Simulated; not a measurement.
# Palladium, diamond: HSE06 after PBE

Aim: see what exact exchange does to the levels, and what it costs. Spin polarisation is left out. The geometry was relaxed under PBE beforehand and is kept. Exact exchange is dear, so the k-mesh is coarse, and PBE is run on the same mesh for comparison.

Program: an electronic-structure code. Level of theory: DFT, plane waves (420 eV) with PBE-made PAW files, scalar-relativistic; functionals as named at each step. These are calculated values, not measurements.

## (1) The starting structure

Symmetry: Fd-3m, No. 227, cubic system. Conventional cell: a = 5.811 Å, b = 5.811 Å, c = 5.811 Å, α = 90.00°, β = 90.00°, γ = 90.00°. Around Pd (site symmetry -43m) lie 4 Pd at 2.52 Å.

Coordinates:

```
Pd
1.0
     0.00000    2.90544    2.90544
     2.90544    0.00000    2.90544
     2.90544    2.90544    0.00000
Pd
2
Cartesian
  0.7264 0.7264 0.7264
  5.0845 5.0845 5.0845
```

## (2) PBE on the coarse mesh

The run with PBE.

input.yaml reads:

```yaml
crystal:
  lattice:
    - [0.0, 2.9054374927, 2.9054374927]
    - [2.9054374927, 0.0, 2.9054374927]
    - [2.9054374927, 2.9054374927, 0.0]
  atoms:
    - { symbol: Pd, position: [0.125, 0.125, 0.125] }
    - { symbol: Pd, position: [0.875, 0.875, 0.875] }
hamiltonian:
  xc: pbe
  pseudopotentials:
    kind: paw
    paw:
      Pd: "pseudopotentials/Pd.paw"
basis:
  ecutwfc: 420
  fft_grid_basis: typed
kpoints:
  mp_grid: { grid: [5, 5, 5], shift: [0, 0, 0] }
magnetization:
  spin_polarized: false
scf:
  occupations: { method: fermi_dirac, width: 0.1 }
```

Command:

```
$ dft run input.yaml --threads 4 --pin off --max-ram 8192MiB --backend cpu --events-out ev --progress --plain --runs-dir out
```

Log, shortened:

```text
Warning: RAYON_NUM_THREADS=4 ignored (pool sized by the plan → 4); use --threads N
[...]
Pseudopotentials: kind: paw
Pseudopotential: Pd, paw, valence charge 18, recommended cutoff 420 eV (normal), <dir>
Functional definition: PBE
[...]
Crystal: 2 atoms, lattice volume = 49.053 Å³
Basis set: ecut = 420 eV, 941 PW (Γ)
Bands: 22, of which v1, the nominal top of the filled ones, is band 18 counted from 1 (17 counted from 0)
Symmetry: 48 space group operations
Space group: Fd-3m (ITA 227), of the structure as read, at distance tolerance 3.7e-5 Å
k-points: 10 of 125
[...]
SCF iter   1: F=—  HF=-13943.526816 eV  |F-HF|=—  |Δ(HF+E_count)|=         —  Δρ=5.50e-3  dr2=6.03e-3  ethr=1.77e-3  ⟨swp⟩=5.1  Hψ=951  notcnv=0
[...]
SCF iter   6: F=-13943.527109 eV  HF=-13943.527109 eV  |F-HF|=1.72e-8  |Δ(HF+E_count)|=   6.09e-7  Δρ=6.77e-6  dr2=1.99e-8  ethr=2.78e-10  ⟨swp⟩=2.0  Hψ=661  notcnv=0
[...]
SCF converged after 6 iterations
Free energy (F): -13943.527109 eV
[...]
E sigma→0 (E₀):  -13943.442368 eV
Entropy (-TS):   -0.169483 eV (-84.742 meV/atom)
Fermi energy:    10.006706 eV
[...]
```

It took 0.19 s on 4 threads of Intel Xeon 6975P-C (Granite Rapids), shared host; peak memory 0.35 GiB.

## (3) HSE06, coarse mesh

The run with HSE06.

input.yaml: that of step 2 with these lines changed.

```diff
@@ -9,3 +9,3 @@
 hamiltonian:
-  xc: pbe
+  xc: hse06
   pseudopotentials:
```

Command:

```
$ dft run input.yaml --threads 4 --pin off --max-ram 8192MiB --backend cpu --events-out ev --progress --plain --runs-dir out
```

Log, shortened:

```text
Warning: RAYON_NUM_THREADS=4 ignored (pool sized by the plan → 4); use --threads N
[...]
Pseudopotentials: kind: paw
Pseudopotential: Pd, paw, valence charge 18, recommended cutoff 420 eV (normal), <dir>
Functional definition: HSE06
[...]
Crystal: 2 atoms, lattice volume = 49.053 Å³
Basis set: ecut = 420 eV, 941 PW (Γ)
Bands: 22, of which v1, the nominal top of the filled ones, is band 18 counted from 1 (17 counted from 0)
Symmetry: 48 space group operations
Space group: Fd-3m (ITA 227), of the structure as read, at distance tolerance 3.7e-5 Å
k-points: 10 of 125
[...]
SCF iter   1: F=—  HF=-13943.526636 eV  |F-HF|=—  |Δ(HF+E_count)|=         —  Δρ=5.14e-3  dr2=2.96e-3  ethr=1.77e-3  ⟨swp⟩=8.4  Hψ=980  notcnv=0
[...]
Frozen-core exchange: fock
[...]
SCF 2 stopped early in 7 iterations: F = -13948.080007 eV  dr2 = 2.90e-6
hybrid outer 1: dexx = +2.274e-2 eV, tail = 8.49e-5 eV
[...]
Frozen-core exchange: fock
[...]
hybrid outer 2: dexx = +2.240e-6 eV, tail = 2.45e-7 eV, Δε = 2.13e-3 eV (about 1.16e-4 eV left of the loop's levels)
hybrid SCF converged: 2 outer / 10 inner (+8 warm-up), last move |dexx| = 2.24e-6 eV, tail = 2.45e-7 eV
Stability not checked: this state was not tested for a lower state beside it, because the functional holds exact exchange (a hybrid, or Hartree-Fock), whose exchange loop this test does not read (fock_operator; see scf.lower_state_search)
Free energy (F): -13948.080674 eV
Frozen-core exchange: fock
[...]
E sigma→0 (E₀):  -13948.009141 eV
Entropy (-TS):   -0.143066 eV (-71.533 meV/atom)
Fermi energy:    9.390759 eV
[...]
--- Band table (eV; the first three rows and the last of 10) ---
  k-point 0: bands = ["-78.6264", "-78.4939", "-43.1534", "-43.1534", "-43.1534", "-42.8124", "-42.8124", "-42.8124", "4.9802", "5.5185", "5.5185", "5.7361", "5.7361", "5.7361", "7.8574", "7.8574", "7.8574", "8.9779", "8.9779", "22.4008"]
[...]
  guard bands above this table: 2 of the run's 22 bands. The solve was not asked for them (output.publish_guard_bands: true or output.eigenvalues: true publishes all)
```

Run time: 2.5 s. Hardware: 4 threads of Intel Xeon 6975P-C (Granite Rapids), shared host; peak memory 0.91 GiB.

## (4) The functionals compared

```tsv
functional	gap on the mesh	Fermi energy (eV)	SCF cycles	exchange loops	CPU time
PBE	none (levels filled in part)	10.007	6	-	0.41 s
HSE06	none (levels filled in part)	9.391	18	2	7.1 s
```

## (5) Outcome

```
                         quantity                         value
                         PBE: gap  none (levels filled in part)
                       HSE06: gap  none (levels filled in part)
HSE06: SCF cycles, exchange loops                         18, 2
 HSE06: CPU time over that of PBE                            17
```

Neither PBE nor HSE06 shows a clean gap on this mesh. HSE06 cost 17 times the CPU time of PBE. HSE06 needed 2 outer loops of the exchange operator. Absolute energies differ from functional to functional, by eV per atom at times, and say nothing by themselves.
